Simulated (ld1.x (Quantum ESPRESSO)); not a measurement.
**Pa: generating and testing an ultrasoft potential**

Aim: build the potential from the settings below, then test how well it stands in for the atom: other configurations, scattering, ghost states and the plane-wave cutoff that it needs.

Method: ld1.x (Quantum ESPRESSO) 7.5, PBEsol, scalar-relativistic.

## (1) The design

The settings as typed:

| Quantity | Value |
| --- | --- |
| element | protactinium (Pa, Z = 91) |
| type | ultrasoft |
| frozen core | [Xe] 4f14 5d10 |
| valence charge | 13 |
| reference configuration | 5f1 6s2 6p6 6d2 7s2 7p0 |
| partial waves | 6s (bound): rcut 2.90, rcutus 3.10 bohr; 7s (bound): rcut 2.90, rcutus 3.10 bohr; 6p (bound): rcut 2.35, rcutus 2.80 bohr; 7p (bound, empty): rcut 2.35, rcutus 2.80 bohr; 6d (bound): rcut 3.75, rcutus 4.60 bohr; 6d channel at 0.1 Ry: rcut 3.75, rcutus 4.60 bohr; 5f (bound): rcut 1.10, rcutus 1.25 bohr; 5f channel at -0.05 Ry: rcut 1.10, rcutus 1.25 bohr |
| local potential | all-electron potential smoothed inside 1.30 bohr (lloc = -2) |
| core correction | Bessel-smoothed model core, default radius (core density twice the valence density) |
| augmentation charge | PSQ, inside the norm-conserving radii |

The nodes and maxima of the atom's own shells, from an earlier all-electron run, set the scale for the radii.

All-electron outer shells of the reference configuration (PBEsol, scalar-relativistic, ld1.x):

| shell | level (eV) | outermost node (bohr) | outermost maximum (bohr) |
| --- | --- | --- | --- |
| 5p | -201.21 | 0.41 | 0.71 |
| 5d | -97.18 | 0.43 | 0.81 |
| 6s | -48.40 | 0.80 | 1.37 |
| 6p | -24.40 | 0.90 | 1.63 |
| 5f | -5.16 | 0.45 | 1.09 |
| 7s | -4.54 | 1.77 | 3.45 |
| 6d | -3.13 | 1.09 | 2.37 |
| 7p | -1.21 | 2.21 | 4.78 |

## (2) Generation

Contents of Pa.in:

```
 &input
   title='Pa', zed=91., rel=1, dft='PBESOL', iswitch=3,
   config='[Rn] 5f1 6d2 7s2 7p0',
   nld=4, rlderiv=5.00, eminld=-6.0, emaxld=5.0, deld=0.02
 /
 &inputp
   pseudotype=3, tm=.true., lloc=-2, rcloc=1.30,
   nlcc=.true., new_core_ps=.true.,
   which_augfun='PSQ', rmatch_augfun_nc=.true.,
   file_pseudopw='Pa.UPF', file_wfcaegen='ae.wfc', file_wfcncgen='nc.wfc', file_beta='beta', file_chi='chi', file_wfcusgen='us.wfc'
 /
8
6S  1  0   2.00   0.00  2.90  3.10  0.0
7S  2  0   2.00   0.00  2.90  3.10  0.0
6P  2  1   6.00   0.00  2.35  2.80  0.0
7P  3  1   0.00   0.00  2.35  2.80  0.0
6D  3  2   2.00   0.00  3.75  4.60  0.0
6D  3  2   0.00   0.10  3.75  4.60  0.0
5F  4  3   1.00   0.00  1.10  1.25  0.0
5F  4  3   0.00  -0.05  1.10  1.25  0.0
 &test
   configts(1)='5f1 6s2 6p6 6d2 7s2 7p0'
 /
```

Command:

```
ld1.x < Pa.in > Pa.out
```

Output in Pa.out (without the banner and most projector matrices):

```text
     Program LD1 v.7.5
     --------------------------- All-electron run ----------------------------

     Pa
     scalar relativistic calculation

     atomic number is 91.00
     dft =PBESOL   lsd =0 sic =0 latt =0  beta=0.20 tr2=1.0E-14
     Exchange-correlation= PBESOL
                           (   1   4  10   8   0   0   0)
     mesh =1291 r(mesh) = 100.90107 a.u. xmin = -7.00 dx = 0.01250
     1 Ry =  13.60569312 eV, c = 137.03599908

     n l     nl                  e(Ry)          e(Ha)          e(eV)
     1 0     1S 1( 2.00)     -8306.9727     -4153.4863   -113022.1212
     2 0     2S 1( 2.00)     -1546.9545      -773.4773    -21047.3888
     2 1     2P 1( 6.00)     -1289.3371      -644.6685    -17542.3248
     3 0     3S 1( 2.00)      -389.3021      -194.6511     -5296.7255
     3 1     3P 1( 6.00)      -317.6284      -158.8142     -4321.5539
     4 0     4S 1( 2.00)       -98.6700       -49.3350     -1342.4736
     4 1     4P 1( 6.00)       -75.2577       -37.6288     -1023.9329
     3 2     3D 1(10.00)      -254.5776      -127.2888     -3463.7044
     5 0     5S 1( 2.00)       -21.9832       -10.9916      -299.0963
     5 1     5P 1( 6.00)       -14.7885        -7.3943      -201.2084
     4 2     4D 1(10.00)       -51.4020       -25.7010      -699.3596
     6 0     6S 1( 2.00)        -3.5571        -1.7785       -48.3967
     5 2     5D 1(10.00)        -7.1427        -3.5713       -97.1811
     4 3     4F 1(14.00)       -25.9812       -12.9906      -353.4921
     6 1     6P 1( 6.00)        -1.7933        -0.8966       -24.3986
     5 3     5F 1( 1.00)        -0.3791        -0.1896        -5.1584
     6 2     6D 1( 2.00)        -0.2303        -0.1151        -3.1330
     7 0     7S 1( 2.00)        -0.3337        -0.1669        -4.5408
     7 1     7P 1( 0.00)        -0.0891        -0.0445        -1.2120

     final scf error:  9.0E-15 reached in  34 iterations

     Etot =  -54398.355600 Ry,  -27199.177800 Ha, -740127.332693 eV

     Ekin =   63764.600431 Ry,   31882.300216 Ha,  867561.585581 eV
     Encl = -137515.091421 Ry,  -68757.545711 Ha,-1870988.133659 eV
     Eh   =   20263.731361 Ry,   10131.865681 Ha,  275702.110425 eV
     Exc  =    -911.595971 Ry,    -455.797986 Ha,  -12402.895040 eV

     normalization and overlap integrals

     s(1S/1S) =  1.000000  <r> =   0.0139  <r2> =    0.0003  r(max) =   0.0082
     s(2S/2S) =  1.000000  <r> =   0.0582  <r2> =    0.0040  r(max) =   0.0492
     s(2P/2P) =  1.000000  <r> =   0.0541  <r2> =    0.0036  r(max) =   0.0419
     s(3S/3S) =  1.000000  <r> =   0.1502  <r2> =    0.0259  r(max) =   0.1390
     s(3P/3P) =  1.000000  <r> =   0.1543  <r2> =    0.0276  r(max) =   0.1407
     s(4S/4S) =  1.000000  <r> =   0.3259  <r2> =    0.1198  r(max) =   0.3093
     s(4P/4P) =  1.000000  <r> =   0.3507  <r2> =    0.1396  r(max) =   0.3293
     s(3D/3D) =  1.000000  <r> =   0.1403  <r2> =    0.0230  r(max) =   0.1152
     s(5S/5S) =  1.000000  <r> =   0.6814  <r2> =    0.5187  r(max) =   0.6467
     s(5P/5P) =  1.000000  <r> =   0.7671  <r2> =    0.6602  r(max) =   0.7147
     s(4D/4D) =  1.000000  <r> =   0.3643  <r2> =    0.1527  r(max) =   0.3334
     s(6S/6S) =  1.000000  <r> =   1.4920  <r2> =    2.4843  r(max) =   1.3691
     s(5D/5D) =  1.000000  <r> =   0.9035  <r2> =    0.9267  r(max) =   0.8099
     s(4F/4F) =  1.000000  <r> =   0.3622  <r2> =    0.1539  r(max) =   0.2906
     s(6P/6P) =  1.000000  <r> =   1.8284  <r2> =    3.7591  r(max) =   1.6309
     s(5F/5F) =  1.000000  <r> =   1.4869  <r2> =    2.7420  r(max) =   1.0932
     s(6D/6D) =  1.000000  <r> =   3.0684  <r2> =   11.1408  r(max) =   2.3730
     s(7S/7S) =  1.000000  <r> =   3.9645  <r2> =   17.7271  r(max) =   3.4526
     s(7P/7P) =  1.000000  <r> =   5.8444  <r2> =   39.2946  r(max) =   4.7786

     ------------------------ End of All-electron run ------------------------

     --------------------- Generating US pseudopotential ---------------------

      Generating local potential from pseudized AE potential:
      Matching radius rcloc =   1.3000
      Enforcing V''(0)=0 (lloc=-2)

      Local pseudo, rcloc= 1.302 Estimated cut-off energy=    18.66 Ry

      Computing core charge for nlcc:

       r > 1.19 : true rho core
      Core charge pseudized with two Bessel functions
      Integrated core pseudo-charge :  26.40
      Wfc-us  6S rcutus= 3.124  Estimated cut-off energy=     6.14 Ry
      Wfc-us  7S rcutus= 3.124  Estimated cut-off energy=    12.43 Ry
      Wfc-us  6P rcutus= 2.827  Estimated cut-off energy=    10.77 Ry
      Wfc-us  7P rcutus= 2.827  Estimated cut-off energy=    19.76 Ry
      Wfc-us  6D rcutus= 4.546  Estimated cut-off energy=     5.75 Ry
      Wfc-us  6D rcutus= 4.546  Estimated cut-off energy=     9.90 Ry
      Wfc-us  5F rcutus= 1.239  Estimated cut-off energy=   100.23 Ry
      Wfc-us  5F rcutus= 1.239  Estimated cut-off energy=   100.99 Ry

      Problem with multipole  5  2:  5  2 l3=  4      0.0000228
      Problem with multipole  5  2:  6  2 l3=  4     -0.0000186
      Problem with multipole  6  2:  6  2 l3=  4     -0.0000474

     Q pseudized with Bessel functions
     Expected ecutrho=     468.0272 due to l1=  3   l2=  3

     ------------------- End of pseudopotential generation -------------------

     [... the all-electron block is printed once more ...]


     Computing logarithmic derivative in   4.99237
     Computing logarithmic derivative in   4.99237
     Computing the partial wave expansion
     R is outside the sphere for l=    0 j= 0.00
     R is outside the sphere for l=    0 j= 0.00
     R is outside the sphere for l=    1 j= 0.00
     R is outside the sphere for l=    1 j= 0.00
     R is outside the sphere for l=    2 j= 0.00
     R is outside the sphere for l=    2 j= 0.00
     R is outside the sphere for l=    3 j= 0.00
     R is outside the sphere for l=    3 j= 0.00

     ---------------------- Testing the pseudopotential ----------------------

     Pa
     scalar relativistic calculation

     atomic number is 91.00   valence charge is 13.00
     dft =PBESOL   lsd =0 sic =0 latt =0  beta=0.20 tr2=1.0E-14
     mesh =1291 r(mesh) = 100.90107 xmin = -7.00 dx = 0.01250

     n l     nl             e AE (Ry)        e PS (Ry)    De AE-PS (Ry)
     4 3     5F   1( 1.00)       -0.37914       -0.37910       -0.00004
     1 0     6S   1( 2.00)       -3.55709       -3.55710        0.00001
     2 1     6P   1( 6.00)       -1.79327       -1.79331        0.00004
     3 2     6D   1( 2.00)       -0.23027       -0.23030        0.00003
     2 0     7S   1( 2.00)       -0.33374       -0.33372       -0.00002
     3 1     7P   1( 0.00)       -0.08908       -0.08910        0.00002

     eps = 6.1E-15  iter =  8

     Etot =  -54398.355600 Ry,  -27199.177800 Ha, -740127.332693 eV
     Etotps =  -160.960897 Ry,     -80.480448 Ha,   -2189.984563 eV

     Ekin =      28.885642 Ry,      14.442821 Ha,     393.009185 eV
     Encl =    -202.462730 Ry,    -101.231365 Ha,   -2754.645776 eV
     Ehrt =      72.137825 Ry,      36.068912 Ha,     981.485106 eV
     Ecxc =     -87.462099 Ry,     -43.731049 Ha,   -1189.982478 eV
     (Ecc =     -71.465808 Ry,     -35.732904 Ha,    -972.341856 eV)
     Epseu=      27.940466 Ry,      13.970233 Ha,     380.149400 eV

     ---------------------- End of pseudopotential test ----------------------
```

Run time: 1.7 s. Hardware: 1 thread of Neoverse-V1, shared host. This counts the later configuration tests of the new file too.

Partial waves on a coarse radial grid (AE all-electron, PS pseudo):

| r (bohr) | 7p AE | 7p PS | 5f AE | 5f PS |
| --- | --- | --- | --- | --- |
| 0.230 | -0.0699 | -0.0398 | -0.4211 | 0.0178 |
| 0.460 | 0.0620 | -0.1442 | 0.0328 | 0.2019 |
| 0.690 | 0.1102 | -0.2739 | 0.5846 | 0.5773 |
| 0.920 | -0.0241 | -0.3818 | 0.8322 | 0.8417 |
| 1.150 | -0.1504 | -0.4311 | 0.8692 | 0.8705 |
| 1.380 | -0.2035 | -0.4082 | 0.8085 | 0.8085 |
| 1.610 | -0.1897 | -0.3244 | 0.7122 | 0.7122 |
| 1.840 | -0.1326 | -0.2068 | 0.6096 | 0.6096 |
| 2.070 | -0.0538 | -0.0843 | 0.5136 | 0.5136 |
| 2.300 | 0.0318 | 0.0243 | 0.4293 | 0.4293 |
| 2.530 | 0.1150 | 0.1145 | 0.3577 | 0.3577 |
| 2.760 | 0.1910 | 0.1910 | 0.2979 | 0.2979 |
| 2.990 | 0.2575 | 0.2575 | 0.2485 | 0.2485 |
| 3.220 | 0.3138 | 0.3138 | 0.2077 | 0.2077 |
| 3.450 | 0.3602 | 0.3602 | 0.1740 | 0.1740 |
| 3.680 | 0.3970 | 0.3970 | 0.1461 | 0.1461 |
| 3.910 | 0.4249 | 0.4249 | 0.1230 | 0.1230 |
| 4.140 | 0.4450 | 0.4450 | 0.1037 | 0.1037 |
| 4.370 | 0.4580 | 0.4580 | 0.0876 | 0.0876 |
| 4.600 | 0.4648 | 0.4648 | 0.0740 | 0.0740 |
| 4.830 | 0.4663 | 0.4663 | 0.0627 | 0.0627 |
| 5.060 | 0.4633 | 0.4633 | 0.0531 | 0.0531 |
| 5.290 | 0.4566 | 0.4566 | 0.0450 | 0.0450 |
| 5.520 | 0.4470 | 0.4470 | 0.0382 | 0.0382 |
| 5.750 | 0.4352 | 0.4352 | 0.0324 | 0.0324 |
| 5.980 | 0.4217 | 0.4217 | 0.0275 | 0.0275 |

## (3) Configuration tests

Contents of Pa.test.in:

```
 &input
   title='Pa', zed=91., rel=1, dft='PBESOL', iswitch=2,
   config='[Rn] 5f1 6d2 7s2 7p0'
 /
 &test
   file_pseudo='Pa.UPF', nconf=8,
   configts(1)='5f1 6s2 6p6 6d2 7s2 7p0',
   configts(2)='5f2 6s2 6p6 6d1 7s2 7p0',
   configts(3)='5f2 6s2 6p6 6d1 7s1 7p0',
   configts(4)='5f2 6s2 6p6 6d1 7s0 7p0',
   configts(5)='5f3 6s2 6p6 6d0 7s2 7p0',
   configts(6)='5f2 6s2 6p6 6d1 7s1 7p1',
   configts(7)='5f2 6s2 6p6 6d0 7s2 7p1',
   configts(8)='5f3 6s2 6p6 6d0 7s1 7p0'
 /
```

Command:

```
ld1.x < Pa.test.in > Pa.test.out
```

Pa.test.out, the pseudopotential blocks:

```text
     ---------------------- Testing the pseudopotential ----------------------

     Pa
     scalar relativistic calculation

     atomic number is 91.00   valence charge is 13.00
     dft =PBESOL   lsd =0 sic =0 latt =0  beta=0.20 tr2=1.0E-14
     mesh =1291 r(mesh) = 100.90107 xmin = -7.00 dx = 0.01250

     n l     nl             e AE (Ry)        e PS (Ry)    De AE-PS (Ry)
     4 3     5F   1( 1.00)       -0.37914       -0.37910       -0.00004
     1 0     6S   1( 2.00)       -3.55709       -3.55710        0.00001
     2 1     6P   1( 6.00)       -1.79327       -1.79331        0.00004
     3 2     6D   1( 2.00)       -0.23027       -0.23030        0.00003
     2 0     7S   1( 2.00)       -0.33374       -0.33372       -0.00002
     3 1     7P   1( 0.00)       -0.08908       -0.08910        0.00002

     eps = 6.1E-16  iter =  8

     Etot =  -54398.355600 Ry,  -27199.177800 Ha, -740127.332695 eV
     Etotps =  -160.960896 Ry,     -80.480448 Ha,   -2189.984561 eV

     Ekin =      28.885644 Ry,      14.442822 Ha,     393.009203 eV
     Encl =    -202.462730 Ry,    -101.231365 Ha,   -2754.645778 eV
     Ehrt =      72.137825 Ry,      36.068912 Ha,     981.485106 eV
     Ecxc =     -87.462099 Ry,     -43.731049 Ha,   -1189.982477 eV
     (Ecc =     -71.465808 Ry,     -35.732904 Ha,    -972.341856 eV)
     Epseu=      27.940464 Ry,      13.970232 Ha,     380.149385 eV

     ---------------------- End of pseudopotential test ----------------------
```

7 tests gave no usable energy difference (5f2 6s2 6p6 6d1 7s2 7p0; 5f2 6s2 6p6 6d1 7s1 7p0; 5f2 6s2 6p6 6d1 7s0 7p0; 5f3 6s2 6p6 6d0 7s2 7p0; others); the test run stopped with "negative rho".

## (4) Scattering by logarithmic derivatives

Taken from the files of the generation run. The phase is arctan(r·u′/u) with u = r·R, unwrapped, with energies in Ry. A pole is an energy at which the radial function vanishes at the test radius. The pseudo phase is shifted by a multiple of π to meet the all-electron one at the reference energy. Levels narrower than the energy grid can be missing from the poles. Left out: s, p, d, where the overlap operator is not positive , so their phases aren't trusted. The last column is the largest difference on the grid between −1 and +1 Ry.

| channel | radius (bohr) | reference (Ry) | poles AE | poles PS | window around the reference with phases within 0.05 rad (Ry) | largest difference near zero (rad) |
| --- | --- | --- | --- | --- | --- | --- |
| f | 4.99 | -0.38 | -0.37, 1.21, 3.36 | -0.37, 1.21, 3.36 | below 4.7 | 0.001 |

Phases (rad) along the scan:

```
E (Ry)     f AE     f PS
 -6.00    1.490    1.490
 -5.48    1.487    1.487
 -4.96    1.482    1.482
 -4.44    1.478    1.478
 -3.92    1.472    1.472
 -3.40    1.465    1.465
 -2.88    1.456    1.456
 -2.36    1.446    1.446
 -1.84    1.430    1.430
 -1.32    1.408    1.408
 -0.80    1.370    1.370
 -0.28   -1.818   -1.818
  0.24   -2.141   -2.141
  0.76   -4.393   -4.393
  1.28   -4.738   -4.738
  1.80   -4.964   -4.965
  2.32   -7.330   -7.337
  2.84   -7.763   -7.764
  3.36   -7.854   -7.854
  3.88   -7.923   -7.925
  4.40   -8.067   -8.073
  4.92  -10.275  -10.332
```

## (5) Cutoff and ghost test in a Bessel basis

A separate test, outside the generator: the pseudo-atom's Hamiltonian at the reference potential is diagonalised in spherical Bessel functions j_l(qr) that vanish at 20 bohr, with q² up to the cutoff.

No cutoffs are read. The overlap operator is not positive in s, p, d (lowest eigenvalue -2.139), so the test is not defined there. The ghost test is not conclusive.

## (6) Results

```
                                                quantity                        value
                                                 cutoffs               not determined
                                            bound ghosts               not determined
                                     configuration tests  no usable energy difference
largest phase difference near zero energy, channels read                    0.001 rad
         lowest eigenvalue of the overlap (Bessel basis)                   -2.139 (d)
               density cutoff estimated by the generator                       468 Ry
```

The overlap operator is not positive definite in s, p, d, so a plane-wave run would break down once the basis is large enough. The test run broke off, so later configurations gave nothing; no test gave an energy difference. No cutoffs are read. Ghosts could not be judged. Near zero energy the phases of the channels with partial waves that could be evaluated agree within 0.001 rad. All of this concerns the isolated atom, not yet a solid.
